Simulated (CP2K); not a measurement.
# CuSiAsH6 (Cu(AsH3)(SiH3)), step by step

We compute a structure relaxation (GFN2-xTB), then a short trajectory (GFN2-xTB) of CuSiAsH6 (Cu(AsH3)(SiH3)). 

The calculation is run with CP2K 2026.2.

4 further runs of the same task are left out: 1 that didn't finish, 3 set aside as unsound or not needed.

### 1 The molecule

CuSiAsH6 has 9 atoms, charge 0, and is taken as a singlet. As SMILES, `[SiH3][Cu]<-[AsH3]`. Geometry: a GFN2-xTB relaxation, a rough one for these elements and not checked as a minimum. The run starts from this shape.

Bond lengths: Cu1–As2 2.465 Å, Cu1–Si6 2.318 Å, As2–H3 1.483 Å, As2–H4 1.481 Å, As2–H5 1.482 Å, Si6–H7 1.486 Å, Si6–H8 1.486 Å, Si6–H9 1.487 Å. Some angles: As2–Cu1–Si6 179.1°, Cu1–As2–H3 124.8°, Cu1–As2–H4 124.3°, Cu1–As2–H5 121.1°, Cu1–Si6–H7 119.2°, Cu1–Si6–H8 118.9°, Cu1–Si6–H9 118.4°, H3–As2–H4 92.6°, H3–As2–H5 92.6°, H4–As2–H5 92.6°.

### 2 A geometry optimisation at GFN2-xTB (run 1)

qs.inp reads:

```
&GLOBAL
  PROJECT qs
  RUN_TYPE GEO_OPT
  PRINT_LEVEL LOW
&END

&FORCE_EVAL
  METHOD QUICKSTEP
  &DFT
    &QS
      METHOD XTB
      EPS_DEFAULT 1.0E-10
      &XTB
        GFN_TYPE TBLITE
        &TBLITE
          METHOD GFN2
        &END
        CHECK_ATOMIC_CHARGES F
      &END
    &END
    &POISSON
      PERIODIC NONE
      POISSON_SOLVER ANALYTIC
    &END
    &SCF
      SCF_GUESS ATOMIC
      EPS_SCF 1.0E-07
      MAX_SCF 150
      ADDED_MOS 8
      &DIAGONALIZATION
        ALGORITHM STANDARD
      &END
      &MIXING
        METHOD DIRECT_P_MIXING
        ALPHA 0.4
      &END
      &SMEAR ON
        METHOD FERMI_DIRAC
        ELECTRONIC_TEMPERATURE [K] 300
      &END
    &END
    &PRINT
      &MOMENTS
        PERIODIC F
        REFERENCE COM
        MAX_MOMENT 1
      &END
      &MULLIKEN OFF
      &END
      &HIRSHFELD OFF
      &END
    &END
  &END
  &SUBSYS
    &CELL
      ABC 12.5 12.3 16.4
      PERIODIC NONE
    &END
    &COORD
      UNIT bohr
      Cu    -0.0117163    -0.0504368    -0.1855900
      As    -0.0255680    -0.0984736     4.4724904
      H      1.4756493    -1.8547095     6.0581407
      H     -2.3208293    -0.4413455     6.0380529
      H      0.8010738     2.1379228     5.9432076
      Si     0.0192752     0.0580335    -4.5651437
      H      2.3901823     0.7482749    -5.9040146
      H     -1.7384724     1.8010035    -5.8924873
      H     -0.5896323    -2.3002880    -5.9646371
    &END
    &TOPOLOGY
      &CENTER_COORDINATES
      &END
    &END
  &END
&END

&MOTION
  &GEO_OPT
    OPTIMIZER BFGS
    MAX_ITER 100
    MAX_FORCE 4.5E-04
    RMS_FORCE 3.0E-04
  &END
  &PRINT
    &TRAJECTORY
      &EACH
        GEO_OPT 1
      &END
    &END
    &FORCES ON
      &EACH
        GEO_OPT 1
      &END
    &END
    &RESTART OFF
    &END
    &RESTART_HISTORY OFF
    &END
  &END
&END
```

The run is started by

```console
$ OMP_NUM_THREADS=1 cp2k.psmp -i qs.inp -o qs.out
```

Output:

```text
CP2K| version string:                                       CP2K version 2026.2
[...]
 GLOBAL| Method name                                                        CP2K
[...]
 GLOBAL| Run type                                                        GEO_OPT
[...]
                             - Atoms:                                          9
[...]
                             - Spherical basis functions:                     33
[...]
 Number of electrons:                                                         26
[...]
  *** SCF run converged in    15 steps ***
[...]
 ENERGY| Total FORCE_EVAL ( QS ) energy [hartree]            -11.016853630456433
[...]
 OPT| Step number                                                              0
[...]
 OPT| Total energy [hartree]                                      -11.0168536305
[...]
 OPT| Step number                                                              2
[...]
 OPT| Total energy [hartree]                                      -11.0169064734
[...]
 OPT| Step number                                                              3
[...]
 OPT| Total energy [hartree]                                      -11.0169071675
[...]
 ***                    GEOMETRY OPTIMIZATION COMPLETED                      ***
[...]
  *** SCF run converged in     1 steps ***
[...]
  Fermi energy:                                                -0.26392678544643
[...]
 TB_DIPOLE| Moment [Debye]         -0.02397747      -0.09797442       6.47512222
 TB_DIPOLE| Derivative [a.u.]       0.00000000       0.00000000       0.00000000
 ENERGY| Total FORCE_EVAL ( QS ) energy [hartree]            -11.016907167488212
[...]
```

Run time: 2.1 s. Hardware: 1 thread of AMD EPYC 7R43 (Zen 3), shared host; peak memory 0.18 GiB.

Steps, from the record of the run:

| step | energy from the first frame kept (eV) | largest force (eV/Å) |
| --- | --- | --- |
| 1 | 0.0000 | 0.0543 |
| 2 | -0.0002 | 0.0079 |
| 3 | -0.0002 | 0.0041 |
| 4 | -0.0002 | 0.0041 |

After the run. Bond lengths: Cu1–As2 2.464 Å, Cu1–Si6 2.331 Å, As2–H3 1.480 Å, As2–H4 1.480 Å, As2–H5 1.479 Å, Si6–H7 1.483 Å, Si6–H8 1.483 Å, Si6–H9 1.483 Å. Some angles: As2–Cu1–Si6 179.3°, Cu1–As2–H3 124.5°, Cu1–As2–H4 124.0°, Cu1–As2–H5 120.7°, Cu1–Si6–H7 118.8°, Cu1–Si6–H8 118.7°, Cu1–Si6–H9 118.4°, H3–As2–H4 93.1°, H3–As2–H5 93.0°, H4–As2–H5 93.0°.

### 3 Molecular dynamics at GFN2-xTB (NVE dynamics) (run 2)

mol.inp reads:

```
&FORCE_EVAL
  METHOD QS
  &DFT
    CHARGE 0
    MULTIPLICITY 1
    &QS
      METHOD XTB
      EPS_DEFAULT 1.0E-10
      &XTB
        GFN_TYPE TBLITE
        &TBLITE
          METHOD GFN2
        &END
        CHECK_ATOMIC_CHARGES F
      &END
    &END
    &POISSON
      PERIODIC NONE
      POISSON_SOLVER ANALYTIC
    &END
    ! self-consistent field
    &SCF
      SCF_GUESS ATOMIC
      EPS_SCF 1.0E-07
      MAX_SCF 150
      ADDED_MOS 8
      &DIAGONALIZATION
        ALGORITHM STANDARD
      &END
      &MIXING
        METHOD DIRECT_P_MIXING
        ALPHA 0.4
      &END
      &SMEAR ON
        METHOD FERMI_DIRAC
        ELECTRONIC_TEMPERATURE [K] 300
      &END
    &END
    ! extra output
    &PRINT
      &MOMENTS
        PERIODIC F
        REFERENCE COM
        MAX_MOMENT 1
      &END
      &MULLIKEN OFF
      &END
      &HIRSHFELD OFF
      &END
    &END
  &END
  &SUBSYS
    ! vacuum box
    &CELL
      ABC [angstrom] 12.5 12.4 16.4
      PERIODIC NONE
    &END
    &COORD
      UNIT bohr
      Cu    11.7683129    11.6559158    15.2754273
      As    11.7514169    11.6046872    19.9322775
      H     13.2550360     9.8452293    21.5015042
      H      9.4500876    11.2620118    21.4830226
      H     12.5775087    13.8434968    21.3883266
      Si    11.7923653    11.7586885    10.8725015
      H     14.1647294    12.4500770     9.5495911
      H     10.0378038    13.5048163     9.5577793
      H     11.1877078     9.4020413     9.4806105
    &END
    &TOPOLOGY
      &CENTER_COORDINATES
      &END
    &END
  &END
&END

&MOTION
  &MD
    ENSEMBLE NVE
    STEPS 50
    TIMESTEP 0.25
    TEMPERATURE 800
  &END
  ! extra output
  &PRINT
    &TRAJECTORY
      &EACH
        MD 1
      &END
    &END
    &FORCES ON
      &EACH
        MD 1
      &END
    &END
    &RESTART OFF
    &END
    &RESTART_HISTORY OFF
    &END
  &END
&END

&GLOBAL
  PROJECT_NAME mol
  RUN_TYPE MD
  PRINT_LEVEL LOW
  SEED 31
&END
```

The run is started by

```console
$ OMP_NUM_THREADS=1 cp2k.psmp mol.inp > mol.out
```

Output:

```text
CP2K| version string:                                       CP2K version 2026.2
[...]
 GLOBAL| Method name                                                        CP2K
[...]
 GLOBAL| Run type                                                             MD
[...]
                             - Atoms:                                          9
[...]
                             - Spherical basis functions:                     33
[...]
 Number of electrons:                                                         26
[...]
  *** SCF run converged in    15 steps ***
[...]
 ENERGY| Total FORCE_EVAL ( QS ) energy [hartree]            -11.016907167685016
[...]
 MD| Step number                                                               1
[...]
  *** SCF run converged in    13 steps ***
[...]
  Fermi energy:                                                -0.25621328679015
[...]
 TB_DIPOLE| Moment [Debye]          0.48507576      -0.33821492       6.11120814
 TB_DIPOLE| Derivative [a.u.]       0.00020447       0.00004712       0.00008446
 ENERGY| Total FORCE_EVAL ( QS ) energy [hartree]            -11.001785370106413
[...]
 MD| Temperature [K]                             348.586398           502.896677
[...]
```

It took 5.1 s on 1 thread of AMD EPYC 7R43 (Zen 3), shared host; peak memory 0.19 GiB.

Step by step:

| step | potential energy change (eV) | largest force (eV/Å) | temperature (K) |
| --- | --- | --- | --- |
| 0 | 0.0000 | 0.0041 | 800 |
| 3 | 0.0159 | 0.4147 | 782 |
| 6 | 0.0587 | 0.7260 | 734 |
| 9 | 0.1178 | 0.9485 | 668 |
| 12 | 0.1821 | 1.0988 | 597 |
| 15 | 0.2420 | 1.1914 | 530 |
| 18 | 0.2904 | 1.2361 | 477 |
| 21 | 0.3234 | 1.2381 | 440 |
| 24 | 0.3395 | 1.1974 | 423 |
| 27 | 0.3408 | 1.1094 | 422 |
| 30 | 0.3320 | 0.9759 | 432 |
| 33 | 0.3203 | 1.1385 | 445 |
| 36 | 0.3146 | 1.3351 | 453 |
| 39 | 0.3225 | 1.5574 | 445 |
| 42 | 0.3470 | 1.8313 | 418 |
| 45 | 0.3814 | 2.2953 | 381 |
| 48 | 0.4083 | 2.6813 | 352 |
| 50 | 0.4115 | 2.8320 | 349 |

### 4 Outcome

```
                                                  quantity         value
                  run 1, GFN2-xTB: total energy at the end  -11.01691 Eh
run 1, GFN2-xTB: dipole moment (from atomic charges alone)        6.48 D
       run 2, GFN2-xTB: potential energy of the last frame  -11.00179 Eh
```

The dipole (run 1, GFN2-xTB) comes from point charges on the atoms alone, without atomic dipoles, so it is partial. The optimisation (run 1, GFN2-xTB) took 3 steps and changed the energy by -0.001 eV. The run spans only 12 fs, so it is not equilibrated: the temperature averages 416 K over its second half, against 800 K at the start, as kinetic energy flows into the vibrations of a start near a minimum.
